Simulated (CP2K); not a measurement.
The system is CuF.

```
CELL_PARAMETERS angstrom
2.47101 0.00000 0.00000
0.00000 2.47101 0.00000
0.00000 0.00000 3.41650
ATOMIC_POSITIONS crystal
Cu 0.00000 0.00000 0.00000
F 0.50000 0.50000 0.50000
```

The cell was built by a generator and needn't be a form met in nature.

```yaml
Program: CP2K 2026.2
Task: relaxation of cell and atoms
Functional: PBE
Dispersion: D3(BJ)
Potentials_or_basis: POTENTIAL_UZH Cu GTH-PBE-q11, F GTH-PBE-q7; DZVP-MOLOPT-PBE-GTH basis
Density_cutoff: 10204 eV
k_mesh: 8 × 8 × 6
Occupations: fermi-dirac, width 0.05 eV
Spin: no spin polarisation
```

At the start: pressure 1.6 GPa; volume 10.43 Å³/atom.

Question: How do energy, volume and symmetry change on relaxing?

Answer: Over 15 steps the energy falls by 90.9 meV/atom and the volume is 10.63 Å³/atom (+1.9 %); space group Pm-3m (No. 221, to 0.05 Å).

Step by step:
```tsv
step	energy change (eV)	largest force (eV/Å)	volume (Å³)
1	0.0000	0.0000	20.86
2	-0.0067	0.0000	20.91
3	-0.1062	0.0000	22.07
4	-0.1206	0.0000	22.42
5	-0.1282	0.0000	22.65
6	-0.1351	0.0000	22.75
7	-0.1480	0.0000	22.71
8	-0.1740	0.0000	22.31
9	-0.1743	0.0000	21.63
10	-0.1822	0.0000	21.78
11	-0.1848	0.0000	21.56
12	-0.1817	0.0000	21.27
13	-0.1818	0.0000	21.26
14	-0.1818	0.0000	21.27
15	-0.1818	0.0000	21.27
```

Final structure:
```
CELL_PARAMETERS angstrom
2.77224 0.00000 0.00000
0.00000 2.77224 0.00000
0.00000 0.00000 2.76704
ATOMIC_POSITIONS crystal
Cu 0.00000 0.00000 0.00000
F 0.50000 0.50000 0.50000
```

Caveat: the basis of atomic orbitals isn't converged, which shifts pressures, moduli and gaps; the run has no spin polarisation; pairwise dispersion overbinds metals, which lowers pressure and volume.

Cost: the PBE+D3(BJ) cell relaxation behind this (2 atoms in its input) took 12 min of wall time on one thread of Intel Xeon Platinum 8375C (Ice Lake). Command: `OMP_NUM_THREADS=1 cp2k.psmp -i cuf_vcrelax.inp -o cuf_vcrelax.out`. The host was shared with other jobs.
